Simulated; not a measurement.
**AlBr2: vertical and adiabatic energies of changing the electron count in Python**

Aim: vertical and adiabatic energies of changing the electron count, for AlBr2, run from a script.

Program: the Python package of the program. Level of theory: B3LYP+D3(BJ)/def2-SVP. These are calculated values, not measurements.

### Step 1. Starting point

Bond lengths: Br1–Al2 2.334 Å, Al2–Br3 2.400 Å. Angles: Br1–Al2–Br3 120.9°.

The script holds or builds the structure itself.

### Step 2. The script

File run_adiabatic.py:

```python
"""How AlBr2 relaxes after losing an electron."""

from dataclasses import dataclass
import itertools
import logging
import sys
import warnings

import dft
from ase.data import atomic_numbers, covalent_radii
import numpy as np

logging.basicConfig(stream=sys.stdout, format="%(name)s: %(message)s")
logger = logging.getLogger("calc")
logger.setLevel(logging.INFO)


@dataclass
class RunConfig:
    basis: str = "def2-SVP"
    functional: str = "B3LYP"
    dispersion: str = "d3bj"
    charge: int = 1


opts = RunConfig()


def main() -> None:
    warnings.simplefilter("ignore", dft.DeckWarning)

    geometry_ang = [
        ("Br", (0.6502, 1.8767, 0.5511)),
        ("Al", (0.5891, -0.4405, 0.2774)),
        ("Br", (-1.2502, -1.501, -0.8417)),
    ]
    geometry = dft.Crystal.molecule()
    for symbol, xyz in geometry_ang:
        geometry = geometry.atom(symbol, xyz)

    model = geometry.calculation()
    model = model.basis(gaussian=opts.basis).functional(opts.functional, dispersion=opts.dispersion)
    model = model.spin("collinear", total=1)
    symbols = [site.symbol for site in geometry.cartesian_sites]
    start = np.array([site.position_ang for site in geometry.cartesian_sites], dtype=float)
    rep = model.relax(force_tolerance=0.01, max_steps=100).run(threads=1).report
    end = np.array(rep["positions_ang"])

    minimum = dft.Crystal.molecule()
    for symbol, place in zip(symbols, end):
        minimum = minimum.atom(symbol, place.tolist())
    ion = (
        minimum.calculation()
        .basis(gaussian=opts.basis)  # the orbital basis, by name
        .functional(opts.functional, dispersion=opts.dispersion)
        .charge(opts.charge)
    )
    vertical = ion.run(threads=1).report
    settled = ion.relax(force_tolerance=0.01, max_steps=80).run(threads=1).report
    logger.info(f"vertical ionisation energy   {vertical['free_energy_ev'] - rep['free_energy_ev']:.3f} eV")
    logger.info(f"adiabatic, no zero point     {settled['free_energy_ev'] - rep['free_energy_ev']:.3f} eV")
    logger.info(f"relaxation energy of the ion {vertical['free_energy_ev'] - settled['free_energy_ev']:.3f} eV")
    ionised = np.array(settled["positions_ang"])
    # pairs closer than 1.2 times the sum of covalent radii, before or after
    radius = [covalent_radii[atomic_numbers[s]] for s in symbols]
    span = lambda where, i, j: np.linalg.norm(where[i] - where[j])
    bonded = [(i, j) for i, j in itertools.combinations(range(len(symbols)), 2) if min(span(end, i, j), span(ionised, i, j)) < 1.2 * (radius[i] + radius[j])]
    logger.info("pair        before    after (A)")
    for i, j in bonded:
        print(f"{symbols[i]}{i}-{symbols[j]}{j}".ljust(10), f"{span(end, i, j):8.4f} {span(ionised, i, j):8.4f}")


if __name__ == "__main__":
    main()
```

### Step 3. The calls as engine input

The engine receives this input (first run):

```yaml
crystal:
  periodic: [false, false, false]
  atoms:
    - { symbol: Br, position_ang: [0.6502, 1.8767, 0.5511] }
    - { symbol: Al, position_ang: [0.5891, -0.4405, 0.2774] }
    - { symbol: Br, position_ang: [-1.2502, -1.501, -0.8417] }
basis:
  gaussian:
    orbitals: def2-SVP
hamiltonian:
  xc: b3lyp
  dispersion: d3bj
magnetization:
  spin_polarized: true
  initial_magnetization: 1.0
relax:
  f_tol: 0.01
  max_steps: 100
```

### Step 4. The run

Launch:

```console
$ python run_adiabatic.py
```

The program printed:

```text
calc: vertical ionisation energy   8.551 eV
calc: adiabatic, no zero point     7.659 eV
calc: relaxation energy of the ion 0.892 eV
calc: pair        before    after (A)
Br0-Al1      2.2833   2.1606
Al1-Br2      2.2833   2.1606
```

Run time: 47 s. Hardware: 1 thread of Arm Neoverse V1, shared host; peak memory 0.34 GiB.

### Step 5. Inputs of later runs

The engine's inputs for the other runs:

Run 2, against run 1:

```diff
@@ -4,3 +4,3 @@
-    - { symbol: Br, position_ang: [0.6502, 1.8767, 0.5511] }
-    - { symbol: Al, position_ang: [0.5891, -0.4405, 0.2774] }
-    - { symbol: Br, position_ang: [-1.2502, -1.501, -0.8417] }
+    - { symbol: Br, position_ang: [0.6179572239014923, 1.8170063846965563, 0.5272219633041001] }
+    - { symbol: Al, position_ang: [0.5671095637546123, -0.45048962340999743, 0.2642989558139224] }
+    - { symbol: Br, position_ang: [-1.1959667876561046, -1.431316761286559, -0.8047209191180223] }
@@ -13,6 +13 @@
-magnetization:
-  spin_polarized: true
-  initial_magnetization: 1.0
-relax:
-  f_tol: 0.01
-  max_steps: 100
+total_charge: 1.0
```

Run 3, against run 1:

```diff
@@ -4,3 +4,3 @@
-    - { symbol: Br, position_ang: [0.6502, 1.8767, 0.5511] }
-    - { symbol: Al, position_ang: [0.5891, -0.4405, 0.2774] }
-    - { symbol: Br, position_ang: [-1.2502, -1.501, -0.8417] }
+    - { symbol: Br, position_ang: [0.6179572239014923, 1.8170063846965563, 0.5272219633041001] }
+    - { symbol: Al, position_ang: [0.5671095637546123, -0.45048962340999743, 0.2642989558139224] }
+    - { symbol: Br, position_ang: [-1.1959667876561046, -1.431316761286559, -0.8047209191180223] }
@@ -13,3 +13 @@
-magnetization:
-  spin_polarized: true
-  initial_magnetization: 1.0
+total_charge: 1.0
@@ -18 +16 @@
-  max_steps: 100
+  max_steps: 80
```

### Step 6. Run by run

The 3 runs, in the order started:

```tsv
run	kind of run	system	unpaired or total moment	energy (eV)	<S²>	SCF cycles in all	CPU time (s)
1	relaxation	AlBr2	1	-146675.2551	0.75	47	20
2	single point	AlBr2, charge +1	not set	-146666.7045	0.00	17	2.5
3	relaxation	AlBr2, charge +1	not set	-146667.5962	0.00	75	24
```

Totals carry meaning only in balanced differences at one level of theory.

### Step 7. How the relaxation of run 1 went

Step by step:

```
step  E - E(step 1) (eV)  largest force component (eV/Å)
   1              0.0000                          0.8314
   2             -0.0856                          0.0265
   3             -0.0856                          0.0006
```

Step 1 is the start.

Before: Bond lengths: Br1–Al2 2.334 Å, Al2–Br3 2.400 Å. Angles: Br1–Al2–Br3 120.9°.

After: Bond lengths: Br1–Al2 2.283 Å, Al2–Br3 2.283 Å. Angles: Br1–Al2–Br3 119.8°.

### Step 8. Path of the relaxation of run 3

Step by step:

| step | E - E(step 1) (eV) | largest force component (eV/Å) |
| --- | --- | --- |
| 1 | 0.0000 | 1.8112 |
| 2 | -0.4642 | 0.9422 |
| 3 | -0.7178 | 0.5021 |
| 4 | -0.8551 | 0.2225 |
| 5 | -0.8917 | 0.0101 |
| 6 | -0.8916 | 0.0360 |
| 7 | -0.8917 | 0.0036 |

Step 1 is the start. Step 6 was tried and not accepted.

Before: Bond lengths: Br1–Al2 2.283 Å, Al2–Br3 2.283 Å. Angles: Br1–Al2–Br3 119.8°.

After: Bond lengths: Br1–Al2 2.161 Å, Al2–Br3 2.161 Å. Angles: Br1–Al2–Br3 179.8°.

### Step 9. Results

| quantity | value |
| --- | --- |
| vertical ionisation energy | 8.551 eV |
| adiabatic ionisation energy, no zero point | 7.659 eV |
| runs compared | 3 |

What this shows: The ionisation energy is a difference of two total energies at the neutral geometry; letting the ion relax lowers it by 0.89 eV. The dearest, run 3, took some 9.4 times as long as run 2. Run 1: The relaxation took 2 moves; the largest shift is 0.096 Å, of atom 3 (Br). Run 3: The relaxation took 5 moves; the largest shift is 0.760 Å, of atom 2 (Al). Reading the output:
- The energies are electronic: no zero-point or thermal terms, and the basis set is short of its limit. The product may relax into another structure. The relaxation finds the nearest minimum, so the adiabatic value is an upper bound.
- The species is open-shell (spin multiplicity 2).
- b3lyp holds the VWN-RPA fit, as in Gaussian; the form of ORCA and Turbomole is b3lyp5.
- Only the spin states typed were run; another state of an ion can lie lower, by up to an eV or two.
